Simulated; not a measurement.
# As3Au: one candidate structure, part 2 of 2

Where does As3Au go from the start given, TiAl3 (D0_22) type (I4/mmm, No. 139)?

DFT PBE, scalar-relativistic, plane waves, PAW. Earlier steps stand in the parts before.

## 4. A run with other settings

Input file input.yaml:

```yaml
crystal:
  lattice:
    - [-1.9560477263, 1.9560477263, 5.1368692424]
    - [1.9560477263, -1.9560477263, 5.1368692424]
    - [1.9560477263, 1.9560477263, -5.1368692424]
  atoms:
    - { symbol: As, position: [0.5, 0.5, 0.0], spin: 2.0 }
    - { symbol: As, position: [0.25, 0.75, 0.5] }
    - { symbol: As, position: [0.75, 0.25, 0.5] }
    - { symbol: Au, position: [0.0, 0.0, 0.0] }
basis:
  ecutwfc: 420
kpoints:
  mp_grid: { grid: [16, 16, 16] }
hamiltonian:
  xc: pbe
scf:
  occupations: { method: gaussian, width: 0.1 }
  max_iter: 50
output:
  forces: true
  eigenvalues: true
  stress: true
```

Run with:

```
$ dft run input.yaml --threads 1 --pin off --max-ram 2560MiB --backend cpu --events-out ev --progress --plain --runs-dir out
```

What it wrote:

```text
Error: inconsistent input (magnetization.spin_polarized): false but per-atom `spin:`, `per_species`, `initial_magnetization`, `magnetic_field`, or `spin_locking` is set
```

Run time: 0.03 s. Hardware: 1 thread of Arm Neoverse V1, shared host; peak memory 0.03 GiB.

## 5. What went wrong

Nothing was computed: the input was turned down at the start. It says: «inconsistent input (magnetization.spin_polarized): false but per-atom `spin:`, `per_species`, `initial_magnetization`, `magnetic_field`, or `spin_locking` is set»

Moments need two spin channels, and the input asks for one.

The cure: switch spin polarisation on, or remove the moments.

## 6. Results

What follows sums up all 2 parts. Changes of volume or cell count from the first structure of part 1.

Formation energies count from the elements, computed with the same settings in runs not shown here.

```
                          quantity                                                                       value
               cell (conventional)  a = 3.912 Å, b = 3.912 Å, c = 10.274 Å, α = 90.00°, β = 90.00°, γ = 90.00°
                       space group                                                            I4/mmm (No. 139)
                            volume                                                               19.65 Å³/atom
                   gap on the mesh                                                                none (metal)
formation energy from the elements                                                              +0.427 eV/atom
```

In words: The space group stayed I4/mmm, and from the first guess the volume went from 20.29 to 19.65 Å³/atom. The formation energy of +0.43 eV/atom is positive, so the elements lie lower than this structure; another structure of the compound can lie lower. Spin-orbit coupling is left out for Au.
